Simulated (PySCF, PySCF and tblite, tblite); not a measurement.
# C₂H₇FO₃Si₂: conformers and averaged spectra

Aim: find the conformers of C₂H₇FO₃Si₂ (`COC(=O)[SiH2]O[SiH2]F`), weigh them, and average their properties.

Computed with tblite 0.8.0 (tight binding) and PySCF 2.14.0 (DFT, with response routines of our own); each step states its level. Atoms count from 0 throughout.

### Step 1. The starting structure


Bonds of the start (Å): C0–H10 1.12, C0–H8 1.12, C0–H9 1.11, C0–O1 1.42, C2–O3 1.21, C2–Si4 1.92, O1–C2 1.34, O5–Si6 1.61, Si4–H11 1.46, Si4–H12 1.46, Si4–O5 1.62, Si6–F7 1.60, Si6–H13 1.45, Si6–H14 1.45.

### Step 2. GFN2-xTB relaxation, conformer 1

Job settings and geometry (Å):

```
{"job": {"xc": "GFN2-xTB", "basis": "xTB", "kind": "relax"}, "charge": 0, "multiplicity": 1}
C     -2.477600    -1.064600     0.795100
O     -1.239100    -0.537300     0.332000
C     -1.272400     0.202300    -0.781200
O     -2.291700     0.430900    -1.387300
Si     0.460200     0.841500    -1.294000
O      1.478500     0.435700    -0.107200
Si     2.754900     0.017700     0.782500
F      4.045000     0.182000    -0.156700
H     -2.830700    -1.866700     0.102100
H     -2.276700    -1.475600     1.807100
H     -3.240300    -0.251900     0.830200
H      0.866100     0.187700    -2.535000
H      0.436200     2.298000    -1.386300
H      2.659300    -1.391900     1.103100
H      2.892500     0.992700     1.845400
```

Run with:

```sh
$ OMP_NUM_THREADS=1 python ens_run.py task.json out
```

This one command runs the whole study; its stages follow in the order run.

Output:

```text
step      E/eV     max force
  0    -773.31330    0.767
  1    -773.33305    0.408
  2    -773.34047    0.207
  3    -773.34109    0.113
  4    -773.34158    0.054
  5    -773.34166    0.035
  6    -773.34170    0.026
  7    -773.34171    0.011
  8    -773.34172    0.006
  9    -773.34172    0.005
 10    -773.34172    0.005
 11    -773.34172    0.004
```

The energy fell by 0.028 eV, and the atoms moved 0.01 Å (root mean square).

**GFN2-xTB relaxation, conformer 2**

Job settings and geometry (Å):

```
{"job": {"xc": "GFN2-xTB", "basis": "xTB", "kind": "relax"}, "charge": 0, "multiplicity": 1}
C     -2.145600    -1.504600    -0.006500
O     -0.960600    -0.820600    -0.402400
C     -1.105900     0.513300    -0.585900
O     -2.166100     1.139300    -0.466600
Si     0.435500     1.500400    -1.093800
O      1.744500     1.268500    -0.110600
Si     2.447600    -0.001700     0.676500
F      3.792200     0.515100     1.394900
H     -2.518900    -1.113100     0.948100
H     -2.919600    -1.409800    -0.782100
H     -1.920500    -2.563200     0.122000
H      0.850000     1.103700    -2.473300
H      0.168100     2.967200    -1.150200
H      2.785900    -1.073100    -0.294900
H      1.508800    -0.513500     1.709600
```

Output:

```text
step      E/eV     max force
  0    -772.96889    2.136
  1    -773.05442    2.083
  2    -773.12664    0.555
  3    -773.15580    0.314
  4    -773.17129    0.373
  5    -773.19624    0.458
  6    -773.21915    0.366
  7    -773.23822    0.318
  8    -773.24787    0.254
  9    -773.25378    0.189
 10    -773.25849    0.192
 11    -773.26441    0.203
 12    -773.27071    0.211
 13    -773.27551    0.161
 14    -773.27867    0.164
 15    -773.28184    0.147
 16    -773.28626    0.178
 17    -773.29157    0.181
 18    -773.29666    0.217
 19    -773.30105    0.211
 20    -773.30515    0.162
 21    -773.30873    0.149
 22    -773.31115    0.099
 23    -773.31242    0.077
 24    -773.31315    0.069
 25    -773.31380    0.062
 26    -773.31450    0.059
 27    -773.31516    0.067
 28    -773.31571    0.060
 29    -773.31620    0.072
 30    -773.31668    0.067
 31    -773.31711    0.046
 32    -773.31745    0.046
 33    -773.31769    0.041
 34    -773.31790    0.050
 35    -773.31818    0.052
 36    -773.31855    0.054
 37    -773.31892    0.055
 38    -773.31922    0.043
 39    -773.31947    0.045
 40    -773.31985    0.059
 41    -773.32050    0.082
 42    -773.32149    0.109
 43    -773.32258    0.103
 44    -773.32352    0.087
 45    -773.32437    0.086
 46    -773.32540    0.115
 47    -773.32658    0.124
 48    -773.32761    0.089
 49    -773.32824    0.074
 50    -773.32847    0.114
 51    -773.32915    0.067
 52    -773.32974    0.056
 53    -773.33031    0.080
 54    -773.33075    0.068
 55    -773.33112    0.056
 56    -773.33142    0.035
 57    -773.33142    0.035
 58    -773.33151    0.031
 59    -773.33175    0.048
 60    -773.33184    0.048
 61    -773.33196    0.043
 62    -773.33207    0.025
 63    -773.33211    0.021
 64    -773.33221    0.030
 65    -773.33228    0.028
 66    -773.33234    0.023
 67    -773.33240    0.025
 68    -773.33248    0.029
 69    -773.33254    0.023
 70    -773.33259    0.015
 71    -773.33263    0.023
 72    -773.33269    0.029
 73    -773.33280    0.032
 74    -773.33293    0.034
 75    -773.33308    0.029
 76    -773.33324    0.037
 77    -773.33347    0.048
 78    -773.33376    0.050
 79    -773.33404    0.038
 80    -773.33422    0.029
 81    -773.33436    0.029
 82    -773.33455    0.045
 83    -773.33481    0.051
 84    -773.33508    0.042
 85    -773.33526    0.028
 86    -773.33537    0.024
 87    -773.33546    0.027
 88    -773.33558    0.030
 89    -773.33575    0.063
 90    -773.33594    0.032
 91    -773.33617    0.032
 92    -773.33632    0.036
 93    -773.33647    0.032
 94    -773.33669    0.033
 95    -773.33686    0.038
 96    -773.33700    0.036
 97    -773.33711    0.053
 98    -773.33725    0.031
 99    -773.33742    0.075
100    -773.33767    0.053
101    -773.33791    0.084
102    -773.33809    0.044
103    -773.33819    0.029
104    -773.33833    0.044
105    -773.33846    0.025
106    -773.33853    0.021
107    -773.33859    0.017
108    -773.33863    0.016
109    -773.33868    0.022
110    -773.33871    0.018
111    -773.33874    0.017
112    -773.33876    0.012
113    -773.33878    0.011
114    -773.33880    0.011
115    -773.33881    0.011
116    -773.33882    0.010
117    -773.33884    0.016
118    -773.33886    0.024
119    -773.33890    0.025
120    -773.33893    0.017
121    -773.33895    0.012
122    -773.33897    0.012
123    -773.33900    0.015
124    -773.33905    0.021
125    -773.33913    0.032
126    -773.33925    0.037
127    -773.33940    0.030
128    -773.33955    0.039
129    -773.33848    0.365
130    -773.33969    0.029
131    -773.33975    0.026
132    -773.33992    0.047
133    -773.33997    0.019
134    -773.34006    0.031
135    -773.34014    0.044
136    -773.34019    0.032
137    -773.34022    0.013
138    -773.34024    0.011
139    -773.34026    0.007
140    -773.34026    0.008
141    -773.34027    0.014
142    -773.34027    0.018
143    -773.34028    0.019
144    -773.34029    0.013
145    -773.34029    0.006
146    -773.34029    0.005
147    -773.34030    0.006
148    -773.34030    0.007
149    -773.34031    0.005
150    -773.34031    0.006
151    -773.34031    0.006
152    -773.34032    0.006
153    -773.34032    0.005
154    -773.34032    0.003
```

Gain 0.371 eV; displacement 0.46 Å root mean square.

**GFN2-xTB relaxation, conformer 3**

Job settings and geometry (Å):

```
{"job": {"xc": "GFN2-xTB", "basis": "xTB", "kind": "relax"}, "charge": 0, "multiplicity": 1}
C     -1.694200     1.828800    -0.776100
O     -1.131000     0.804000     0.017500
C     -0.926400    -0.381500    -0.633300
O     -1.243900    -0.586300    -1.810500
Si    -0.121300    -1.796900     0.351300
O      1.461200    -1.521200     0.761100
Si     2.369600    -0.202700     1.194600
F      2.231000     0.900800     0.049600
H     -1.790600     2.725700    -0.156100
H     -1.058900     2.061400    -1.622100
H     -2.704200     1.537300    -1.116400
H     -0.870300    -2.035100     1.612900
H     -0.176600    -3.088600    -0.379600
H      3.796100    -0.595700     1.335600
H      1.855200     0.358000     2.476400
```

Output:

```text
step      E/eV     max force
  0    -772.97049    2.122
  1    -773.06887    2.079
  2    -773.12957    0.596
  3    -773.15735    0.436
  4    -773.18075    0.358
  5    -773.19526    0.334
  6    -773.22437    0.464
  7    -773.24237    0.369
  8    -773.25295    0.206
  9    -773.25916    0.189
 10    -773.26510    0.253
 11    -773.27140    0.234
 12    -773.27732    0.184
 13    -773.28136    0.146
 14    -773.28396    0.141
 15    -773.28647    0.137
 16    -773.28945    0.148
 17    -773.29255    0.133
 18    -773.29551    0.165
 19    -773.29850    0.156
 20    -773.30172    0.145
 21    -773.30482    0.134
 22    -773.30726    0.112
 23    -773.30904    0.092
 24    -773.31056    0.094
 25    -773.31213    0.098
 26    -773.31373    0.102
 27    -773.31505    0.085
 28    -773.31595    0.068
 29    -773.31663    0.063
 30    -773.31725    0.061
 31    -773.31777    0.061
 32    -773.31815    0.046
 33    -773.31841    0.041
 34    -773.31863    0.044
 35    -773.31888    0.038
 36    -773.31888    0.038
 37    -773.31899    0.042
 38    -773.31912    0.052
 39    -773.31918    0.028
 40    -773.31927    0.051
 41    -773.31947    0.078
 42    -773.31961    0.063
 43    -773.31978    0.037
 44    -773.31997    0.062
 45    -773.32025    0.093
 46    -773.32056    0.087
 47    -773.32088    0.050
 48    -773.32118    0.041
 49    -773.32150    0.066
 50    -773.32187    0.086
 51    -773.32223    0.060
 52    -773.32250    0.050
 53    -773.32274    0.047
 54    -773.32304    0.075
 55    -773.32340    0.085
 56    -773.32372    0.057
 57    -773.32393    0.034
 58    -773.32408    0.030
 59    -773.32423    0.039
 60    -773.32439    0.040
 61    -773.32451    0.030
 62    -773.32461    0.027
 63    -773.32471    0.031
 64    -773.32483    0.033
 65    -773.32498    0.036
 66    -773.32513    0.028
 67    -773.32528    0.027
 68    -773.32542    0.030
 69    -773.32558    0.034
 70    -773.32574    0.033
 71    -773.32589    0.025
 72    -773.32604    0.028
 73    -773.32615    0.028
 74    -773.32625    0.027
 75    -773.32634    0.020
 76    -773.32648    0.023
 77    -773.32656    0.028
 78    -773.32670    0.036
 79    -773.32681    0.031
 80    -773.32692    0.022
 81    -773.32700    0.022
 82    -773.32709    0.026
 83    -773.32720    0.028
 84    -773.32729    0.022
 85    -773.32733    0.015
 86    -773.32736    0.013
 87    -773.32739    0.014
 88    -773.32742    0.014
 89    -773.32746    0.013
 90    -773.32749    0.014
 91    -773.32752    0.014
 92    -773.32756    0.016
 93    -773.32762    0.020
 94    -773.32773    0.037
 95    -773.32790    0.054
 96    -773.32810    0.061
 97    -773.32834    0.045
 98    -773.32858    0.037
 99    -773.32880    0.038
100    -773.32886    0.119
101    -773.32924    0.079
102    -773.32951    0.075
103    -773.33010    0.250
104    -773.33054    0.086
105    -773.33091    0.040
106    -773.33122    0.106
107    -773.33154    0.147
108    -773.33227    0.123
109    -773.33255    0.087
110    -773.33296    0.084
111    -773.33335    0.057
112    -773.33368    0.119
113    -773.33393    0.047
114    -773.33416    0.063
115    -773.33439    0.072
116    -773.33463    0.041
117    -773.33485    0.066
118    -773.33512    0.043
119    -773.33534    0.082
120    -773.33560    0.037
121    -773.33584    0.063
122    -773.33614    0.053
123    -773.33631    0.073
124    -773.33656    0.042
125    -773.33663    0.148
126    -773.33693    0.049
127    -773.33720    0.049
128    -773.33771    0.066
129    -773.33804    0.037
130    -773.33833    0.072
131    -773.33834    0.119
132    -773.33859    0.030
133    -773.33867    0.031
134    -773.33884    0.074
135    -773.33895    0.044
136    -773.33906    0.040
137    -773.33919    0.024
138    -773.33941    0.025
139    -773.33964    0.028
140    -773.33979    0.022
141    -773.33981    0.064
142    -773.33985    0.057
143    -773.33995    0.015
144    -773.33998    0.011
145    -773.34005    0.020
146    -773.34008    0.013
147    -773.34012    0.013
148    -773.34016    0.029
149    -773.34022    0.037
150    -773.34031    0.052
151    -773.34042    0.035
152    -773.34051    0.101
153    -773.34066    0.039
154    -773.34081    0.023
155    -773.34095    0.027
156    -773.34108    0.038
157    -773.34134    0.067
158    -773.34164    0.087
159    -773.34214    0.093
160    -773.34274    0.077
161    -773.34333    0.052
162    -773.33058    0.540
163    -773.34363    0.052
164    -773.34380    0.046
165    -773.34418    0.094
166    -773.34446    0.026
167    -773.34458    0.027
168    -773.34495    0.022
169    -773.34505    0.035
170    -773.34514    0.030
171    -773.34530    0.032
172    -773.34542    0.033
173    -773.34549    0.025
174    -773.34553    0.041
175    -773.34557    0.014
176    -773.34560    0.012
177    -773.34563    0.014
178    -773.34566    0.012
179    -773.34567    0.009
180    -773.34569    0.007
181    -773.34569    0.007
182    -773.34570    0.006
183    -773.34571    0.005
184    -773.34571    0.004
185    -773.34572    0.004
186    -773.34572    0.004
```

Gain 0.375 eV; displacement 0.61 Å root mean square.

### Step 3. Shieldings, conformer 1: WP04/pcSseg-1 in dichloromethane

Job settings and geometry (Å):

```
{"job": {"xc": "WP04", "basis": "pcSseg-1", "solvent": "dichloromethane", "kind": "nmr", "pop": true}, "charge": 0, "multiplicity": 1}
C     -2.477506    -1.064802     0.795543
O     -1.239332    -0.538022     0.331011
C     -1.272448     0.202337    -0.781751
O     -2.291367     0.431307    -1.388382
Si     0.460362     0.841359    -1.294010
O      1.478608     0.435673    -0.107107
Si     2.754982     0.017592     0.782573
F      4.045012     0.182153    -0.156689
H     -2.827344    -1.849195     0.121300
H     -2.289981    -1.469256     1.786821
H     -3.229891    -0.274600     0.833418
H      0.865815     0.187448    -2.535100
H      0.435918     2.297923    -1.386142
H      2.659746    -1.392072     1.102671
H      2.891852     0.992587     1.845525
```

Output:

```text
coarse grid: 14104 points
cycle   1  E = -998.8602580077  dE =  1.140e+00  |g| = 1.762e+00  |ddm| = 3.598e+00
cycle   2  E = -997.5870491054  dE =  1.273e+00  |g| = 3.099e+00  |ddm| = 2.979e+00
cycle   3  E = -999.3146912531  dE = -1.728e+00  |g| = 4.633e-01  |ddm| = 2.315e+00
cycle   4  E = -999.3438312855  dE = -2.914e-02  |g| = 2.727e-01  |ddm| = 3.975e-01
cycle   5  E = -999.3559312786  dE = -1.210e-02  |g| = 6.095e-02  |ddm| = 1.643e-01
cycle   6  E = -999.3566191706  dE = -6.879e-04  |g| = 1.782e-02  |ddm| = 4.865e-02
cycle   7  E = -999.3566616189  dE = -4.245e-05  |g| = 5.623e-03  |ddm| = 1.184e-02
cycle   8  E = -999.3566673570  dE = -5.738e-06  |g| = 1.070e-03  |ddm| = 4.163e-03
final grid: 129104 points
cycle   9  E = -999.4670556575  dE = -3.516e-05  |g| = 1.099e-02  |ddm| = 1.948e-02
cycle  10  E = -999.4670179523  dE =  3.771e-05  |g| = 1.829e-02  |ddm| = 1.435e-02
cycle  11  E = -999.4670762078  dE = -5.826e-05  |g| = 2.148e-03  |ddm| = 9.362e-03
cycle  12  E = -999.4670770109  dE = -8.031e-07  |g| = 6.029e-04  |ddm| = 1.311e-03
cycle  13  E = -999.4670770651  dE = -5.416e-08  |g| = 2.321e-04  |ddm| = 4.577e-04
cycle  14  E = -999.4670770757  dE = -1.060e-08  |g| = 4.052e-05  |ddm| = 1.573e-04
cycle  15  E = -999.4670770760  dE = -2.999e-10  |g| = 1.028e-05  |ddm| = 3.508e-05
converged SCF energy = -999.4670770760

GIAO shielding tensors (ppm)
atom      isotropic    diamagn.    paramagn.     s11        s22        s33       span
  0 C      119.012     243.165    -124.154     85.910    106.349    164.776     78.866
  1 O       93.408     407.232    -313.825   -127.740    181.212    226.751    354.491
  2 C      -18.197     257.382    -275.579   -117.486      0.706     62.188    179.674
  3 O     -143.444     404.731    -548.175   -481.687   -261.200    312.553    794.240
  4 Si     402.081     882.088    -480.007    360.090    399.502    446.651     86.561
  5 O      281.106     399.675    -118.570    231.796    268.094    343.427    111.632
  6 Si     387.375     880.389    -493.014    371.364    378.406    412.354     40.990
  7 F      352.291     469.539    -117.248    278.927    374.088    403.860    124.933
  8 H       28.119      28.301      -0.183     24.670     25.852     33.834      9.163
  9 H       28.052      29.333      -1.281     24.383     26.953     32.821      8.438
 10 H       27.616      28.533      -0.917     24.357     25.798     32.692      8.336
 11 H       27.609      29.830      -2.221     24.017     26.494     32.316      8.299
 12 H       27.664      29.698      -2.034     23.995     26.461     32.537      8.542
 13 H       27.642      31.359      -3.718     23.807     26.062     33.056      9.248
 14 H       27.698      30.083      -2.385     24.121     25.666     33.308      9.187
```

Run time: 28 s. Hardware: 1 thread of AMD EPYC 7B13, shared host; peak memory 0.91 GiB.

In short: HOMO -9.00 eV, LUMO -2.79 eV; dipole 2.96 D.

### Step 4. Single-point energy, conformer 1: B3LYP/def2-SVP in dichloromethane

Changed since step 3:

```diff
@@ -1,2 +1,2 @@
-{"job": {"xc": "WP04", "basis": "pcSseg-1", "solvent": "dichloromethane", "kind": "nmr", "pop": true}, "charge": 0, "multiplicity": 1}
+{"job": {"xc": "B3LYP", "basis": "def2-SVP", "solvent": "dichloromethane", "kind": "sp"}, "charge": 0, "multiplicity": 1}
 C     -2.477506    -1.064802     0.795543
```

Output:

```text
coarse grid: 14104 points
cycle   1  E = -984.1774695353  dE =  1.080e+00  |g| = 1.255e+00  |ddm| = 3.984e+00
cycle   2  E = -983.5443237318  dE =  6.331e-01  |g| = 2.209e+00  |ddm| = 2.593e+00
cycle   3  E = -984.4450425533  dE = -9.007e-01  |g| = 3.009e-01  |ddm| = 1.836e+00
cycle   4  E = -984.4599563982  dE = -1.491e-02  |g| = 1.253e-01  |ddm| = 2.946e-01
cycle   5  E = -984.4626828224  dE = -2.726e-03  |g| = 2.804e-02  |ddm| = 9.823e-02
cycle   6  E = -984.4628355950  dE = -1.528e-04  |g| = 9.270e-03  |ddm| = 2.938e-02
cycle   7  E = -984.4628490979  dE = -1.350e-05  |g| = 2.240e-03  |ddm| = 7.231e-03
cycle   8  E = -984.4628500951  dE = -9.972e-07  |g| = 5.245e-04  |ddm| = 2.156e-03
final grid: 129104 points
cycle   9  E = -984.6134208388  dE = -2.258e-05  |g| = 4.931e-03  |ddm| = 1.635e-02
cycle  10  E = -984.6134158541  dE =  4.985e-06  |g| = 7.192e-03  |ddm| = 8.361e-03
cycle  11  E = -984.6134257800  dE = -9.926e-06  |g| = 8.219e-04  |ddm| = 5.011e-03
cycle  12  E = -984.6134259082  dE = -1.282e-07  |g| = 2.163e-04  |ddm| = 6.926e-04
cycle  13  E = -984.6134259145  dE = -6.336e-09  |g| = 1.191e-04  |ddm| = 2.326e-04
cycle  14  E = -984.6134259173  dE = -2.749e-09  |g| = 2.182e-05  |ddm| = 9.819e-05
cycle  15  E = -984.6134259174  dE = -9.391e-11  |g| = 6.053e-06  |ddm| = 2.254e-05
converged SCF energy = -984.6134259174
```

Run time: 9.1 s. Hardware: 1 thread of AMD EPYC 7B13, shared host; peak memory 0.76 GiB.

In short: HOMO -7.37 eV, LUMO -0.60 eV; dipole 2.69 D.

### Step 5. Shieldings, conformer 2: WP04/pcSseg-1 in dichloromethane

Job settings and geometry (Å):

```
{"job": {"xc": "WP04", "basis": "pcSseg-1", "solvent": "dichloromethane", "kind": "nmr", "pop": false}, "charge": 0, "multiplicity": 1}
C     -2.183129    -1.392737     0.142553
O     -1.061040    -0.547389    -0.091817
C     -1.224428     0.513807    -0.892094
O     -2.272765     0.788645    -1.424078
Si     0.402817     1.514247    -1.075331
O      1.572085     0.679161    -0.339037
Si     2.509119    -0.185004     0.647703
F      3.702059     0.799000     1.071161
H     -2.654018    -1.116713     1.087622
H     -2.904880    -1.279745    -0.668756
H     -1.813443    -2.414950     0.193259
H      0.771718     1.598238    -2.484099
H      0.247936     2.806344    -0.413310
H      3.102719    -1.247669    -0.138521
H      1.800834    -0.507246     1.869669
```

Output:

```text
coarse grid: 14104 points
cycle   1  E = -998.8580176295  dE =  1.140e+00  |g| = 1.763e+00  |ddm| = 3.598e+00
cycle   2  E = -997.5704979630  dE =  1.288e+00  |g| = 3.112e+00  |ddm| = 3.010e+00
cycle   3  E = -999.3104459320  dE = -1.740e+00  |g| = 4.740e-01  |ddm| = 2.348e+00
cycle   4  E = -999.3413637355  dE = -3.092e-02  |g| = 2.756e-01  |ddm| = 4.093e-01
cycle   5  E = -999.3537345191  dE = -1.237e-02  |g| = 6.196e-02  |ddm| = 1.672e-01
cycle   6  E = -999.3544499082  dE = -7.154e-04  |g| = 1.794e-02  |ddm| = 5.013e-02
cycle   7  E = -999.3544929839  dE = -4.308e-05  |g| = 5.778e-03  |ddm| = 1.212e-02
cycle   8  E = -999.3544990275  dE = -6.044e-06  |g| = 1.079e-03  |ddm| = 4.256e-03
final grid: 129104 points
cycle   9  E = -999.4659461441  dE = -4.011e-05  |g| = 1.037e-02  |ddm| = 1.928e-02
cycle  10  E = -999.4659119586  dE =  3.419e-05  |g| = 1.737e-02  |ddm| = 1.358e-02
cycle  11  E = -999.4659644041  dE = -5.245e-05  |g| = 1.931e-03  |ddm| = 8.868e-03
cycle  12  E = -999.4659650309  dE = -6.268e-07  |g| = 6.072e-04  |ddm| = 1.216e-03
cycle  13  E = -999.4659650870  dE = -5.611e-08  |g| = 2.235e-04  |ddm| = 4.583e-04
cycle  14  E = -999.4659650968  dE = -9.791e-09  |g| = 4.376e-05  |ddm| = 1.542e-04
cycle  15  E = -999.4659650972  dE = -3.536e-10  |g| = 1.125e-05  |ddm| = 3.736e-05
converged SCF energy = -999.4659650972

GIAO shielding tensors (ppm)
atom      isotropic    diamagn.    paramagn.     s11        s22        s33       span
  0 C      121.672     244.128    -122.456     82.196    115.229    167.590     85.394
  1 O       97.138     408.253    -311.114   -122.396    179.013    234.798    357.194
  2 C      -16.786     256.645    -273.431   -118.572      4.924     63.290    181.862
  3 O     -131.717     404.429    -536.147   -470.219   -244.478    319.544    789.763
  4 Si     401.007     881.714    -480.707    357.851    399.666    445.506     87.655
  5 O      282.062     400.344    -118.281    233.660    269.928    342.599    108.940
  6 Si     387.096     880.250    -493.154    370.890    380.249    410.150     39.261
  7 F      352.746     469.279    -116.533    277.794    375.891    404.551    126.757
  8 H       28.441      29.346      -0.905     24.508     26.373     34.441      9.933
  9 H       26.761      28.925      -2.164     22.986     26.362     30.934      7.947
 10 H       28.300      29.804      -1.503     24.335     27.047     33.518      9.183
 11 H       27.673      29.015      -1.341     24.020     26.376     32.625      8.604
 12 H       27.590      29.629      -2.039     24.030     26.327     32.412      8.381
 13 H       27.698      30.365      -2.667     24.144     25.729     33.221      9.077
 14 H       27.580      32.559      -4.979     23.573     26.454     32.713      9.140
```

Run time: 24 s. Hardware: 1 thread of AMD EPYC 7B13, shared host; peak memory 0.98 GiB.

In short: HOMO -9.01 eV, LUMO -2.79 eV; dipole 2.85 D.

(Continued in part 2 of 3.)
